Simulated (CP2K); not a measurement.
# PM3 run of CH6AlFSSn (SMILES [CH3][Al]([F])[S][SnH3])

Aim: the vertical electron affinity of CH6AlFSSn at PM3, from 2 runs. 

Program for the calculation: CP2K 2026.2.

### Step 1. The system as given

CH6AlFSSn: 11 atoms, total charge 0, spin state singlet. SMILES: `[CH3][Al]([F])[S][SnH3]`. Geometry: a rough force-field guess. This is one conformer, not always the lowest.

Bond lengths: C1–Al2 1.948 Å, Al2–F3 1.769 Å, Al2–S4 2.275 Å, S4–Sn5 2.386 Å, C1–H6 1.185 Å, C1–H7 1.091 Å, C1–H8 1.084 Å, Sn5–H9 1.790 Å, Sn5–H10 1.719 Å, Sn5–H11 1.762 Å. Some angles: C1–Al2–F3 118.7°, C1–Al2–S4 122.9°, F3–Al2–S4 118.3°, Al2–S4–Sn5 92.2°, Al2–C1–H6 108.7°, Al2–C1–H7 112.2°, Al2–C1–H8 110.2°, S4–Sn5–H9 111.2°, S4–Sn5–H10 110.7°, S4–Sn5–H11 108.1°.

### Step 2. The energy at PM3

Contents of mol.inp:

```
&GLOBAL
   PROJECT mol
   RUN_TYPE ENERGY
   PRINT_LEVEL MEDIUM
&END GLOBAL

&FORCE_EVAL
   METHOD QS
   &DFT
      CHARGE 0
      MULTIPLICITY 1
      &QS
         METHOD PM3
         EPS_DEFAULT 1.0E-10
         &SE
            &COULOMB
               CUTOFF [angstrom] 50
               RC_RANGE [angstrom] 0
            &END COULOMB
            &EXCHANGE
               CUTOFF [angstrom] 50
               RC_RANGE [angstrom] 0
            &END EXCHANGE
         &END SE
      &END QS
      &POISSON
         PERIODIC NONE
         POISSON_SOLVER ANALYTIC
      &END POISSON
      &SCF
         SCF_GUESS ATOMIC
         EPS_SCF 1.0E-07
         MAX_SCF 100
         ADDED_MOS 4
         &DIAGONALIZATION
            ALGORITHM STANDARD
         &END DIAGONALIZATION
         &MIXING
            METHOD DIRECT_P_MIXING
            ALPHA 0.4
         &END MIXING
      &END SCF
      &PRINT
         &MOMENTS
            PERIODIC F
            REFERENCE COM
            MAX_MOMENT 1
         &END MOMENTS
         &MO ON
            ENERGIES T
            OCCUPATION_NUMBERS T
            NDIGITS 6
            &EACH
               QS_SCF 0
            &END EACH
            ADD_LAST NUMERIC
         &END MO
         &HIRSHFELD OFF
         &END HIRSHFELD
      &END PRINT
   &END DFT
   &SUBSYS
      &CELL
         ABC [angstrom] 20.3 20.2 21.4
         PERIODIC NONE
      &END CELL
      &COORD
         C      8.722250     8.685450    12.321650
         Al    10.406350     8.562250    11.351050
         F     11.876750     8.162050    12.249050
         S     10.584250     8.990550     9.123850
         Sn    10.850650    11.331150     9.500450
         H      8.283950     9.777550    12.185550
         H      8.850650     8.518550    13.391750
         H      7.986250     8.024150    11.878550
         H      9.499850    11.988150    10.474050
         H     10.970650    12.175850     8.008250
         H     12.313750    11.568550    10.453450
      &END COORD
   &END SUBSYS
&END FORCE_EVAL
```

Command:

```bash
$ OMP_NUM_THREADS=1 cp2k.psmp mol.inp > mol.out
```

The program printed:

```text
CP2K| version string:                                       CP2K version 2026.2
[...]
 GLOBAL| Method name                                                        CP2K
[...]
 GLOBAL| Run type                                                         ENERGY
[...]
                             - Atoms:                                         11
[...]
                             - Spherical basis functions:                     26
[...]
 Number of electrons:                                                         30
[...]
     1 P_Mix/Diag. 0.40E+00    0.0     0.87044431       -30.7151125261 -3.07E+01
[...]
    31 DIIS/Diag.  0.88E-07    0.0     0.00000010       -35.6268808858 -9.24E-14
  *** SCF run converged in    31 steps ***
  Core-core repulsion energy [eV]:                           1619.59875028466763
  Core Hamiltonian energy [eV]:                             -1560.02696170563149
  Two-electron integral energy [eV]:                        -2058.05703995103431
  Electronic energy [eV]:                                   -2589.05548168114865
  Total energy [eV]:                                         -969.45673139648113
  Atomic reference energy [eV]:                               967.63634757522550
  Heat of formation [kcal/mol]:                               -41.97905150847347
[...]
 SE_DIPOLE| Moment [Debye]          1.69448901      -1.25933360      -1.58058335
 SE_DIPOLE| Derivative [a.u.]       0.00000000       0.00000000       0.00000000
 ENERGY| Total FORCE_EVAL ( QS ) energy [hartree]            -35.626880885842958
[...]
```

It took 0.46 s on 1 thread of Arm Neoverse N1, shared host; peak memory 0.13 GiB.

### Step 3. The doublet anion, same level

Contents of mol.inp:

```
&FORCE_EVAL
    METHOD Quickstep
    &DFT
        CHARGE -1
        MULTIPLICITY 2
        SPIN_POLARIZED T
        &QS
            METHOD PM3
            EPS_DEFAULT 1.0E-10
            &SE
                &COULOMB
                    CUTOFF [angstrom] 50
                    RC_RANGE [angstrom] 0
                &END COULOMB
                &EXCHANGE
                    CUTOFF [angstrom] 50
                    RC_RANGE [angstrom] 0
                &END EXCHANGE
            &END SE
        &END QS
        &POISSON
            PERIODIC NONE
            POISSON_SOLVER ANALYTIC
        &END POISSON
        &SCF
            SCF_GUESS ATOMIC
            EPS_SCF 1.0E-07
            MAX_SCF 40
            &OT ON
                MINIMIZER DIIS
                PRECONDITIONER FULL_ALL
            &END OT
            &OUTER_SCF
                EPS_SCF 1.0E-07
                MAX_SCF 5
            &END OUTER_SCF
        &END SCF
        &PRINT
            &MOMENTS
                PERIODIC F
                REFERENCE COM
                MAX_MOMENT 1
            &END MOMENTS
            &MO_CUBES
                NLUMO 1
                NHOMO -1
                WRITE_CUBE F
            &END MO_CUBES
            &HIRSHFELD OFF
            &END HIRSHFELD
        &END PRINT
    &END DFT
    &SUBSYS
        &CELL
            ABC [angstrom] 20.3 20.2 21.4
            PERIODIC NONE
        &END CELL
        &COORD
            C      8.722250     8.685450    12.321650
            Al    10.406350     8.562250    11.351050
            F     11.876750     8.162050    12.249050
            S     10.584250     8.990550     9.123850
            Sn    10.850650    11.331150     9.500450
            H      8.283950     9.777550    12.185550
            H      8.850650     8.518550    13.391750
            H      7.986250     8.024150    11.878550
            H      9.499850    11.988150    10.474050
            H     10.970650    12.175850     8.008250
            H     12.313750    11.568550    10.453450
        &END COORD
    &END SUBSYS
&END FORCE_EVAL
&GLOBAL
    PROJECT_NAME mol
    RUN_TYPE ENERGY
    PRINT_LEVEL MEDIUM
&END GLOBAL
```

Command:

```bash
$ OMP_NUM_THREADS=1 cp2k.psmp mol.inp > mol.out
```

The program printed:

```text
CP2K| version string:                                       CP2K version 2026.2
[...]
 GLOBAL| Method name                                                        CP2K
[...]
 GLOBAL| Run type                                                         ENERGY
[...]
                             - Atoms:                                         11
[...]
                             - Spherical basis functions:                     26
[...]
 Number of electrons:                                                         16
[...]
     1 OT DIIS     0.15E+00    0.0     0.17529356       -31.5332568028 -3.15E+01
[...]
    31 OT DIIS     0.15E+00    0.0     0.00000010       -35.7654471630 -2.44E-12
  *** SCF run converged in    31 steps ***
  Core-core repulsion energy [eV]:                           1619.59875028466763
  Core Hamiltonian energy [eV]:                             -1583.92421189090078
  Two-electron integral energy [eV]:                        -2017.80369989345081
  Electronic energy [eV]:                                   -2592.82606183762618
  Total energy [eV]:                                         -973.22731155295844
  Atomic reference energy [eV]:                               967.63634757522550
  Heat of formation [kcal/mol]:                              -128.93070245008994
[...]
 SE_DIPOLE| Moment [Debye]          0.48613996      -6.79923373       2.53041283
 SE_DIPOLE| Derivative [a.u.]       0.00000000       0.00000000       0.00000000
 *** WARNING in qs_scf_post_se.F:140 :: Printing of MO cube files not ***
 *** implemented for Semi-Empirical method.                           ***
 ENERGY| Total FORCE_EVAL ( QS ) energy [hartree]            -35.765447162969977
[...]
```

It took 2.1 s on 1 thread of Arm Neoverse N1, shared host; peak memory 0.14 GiB.

### Step 4. Summary of results

At PM3:

| quantity | value |
| --- | --- |
| singlet CH6AlFSSn: total energy | -35.62688 Eh |
| singlet CH6AlFSSn: dipole moment | 2.64 D |
| singlet CH6AlFSSn: HOMO energy | -9.47 eV |
| singlet CH6AlFSSn: LUMO energy | -3.09 eV |
| singlet CH6AlFSSn: HOMO–LUMO gap | 6.38 eV |
| singlet CH6AlFSSn: heat of formation | -42.0 kcal/mol |
| doublet anion: total energy | -35.76545 Eh |
| doublet anion: heat of formation | -128.9 kcal/mol |
| vertical electron affinity (to the doublet anion) | 3.771 eV |

**Reading.** At fixed nuclei the extra electron is bound by 3.77 eV (364 kJ/mol). A minimal valence basis can't be trusted even for the sign of an electron affinity. Mulliken charges (singlet CH6AlFSSn) run from -0.34 on C1 to +0.75 on Al2.
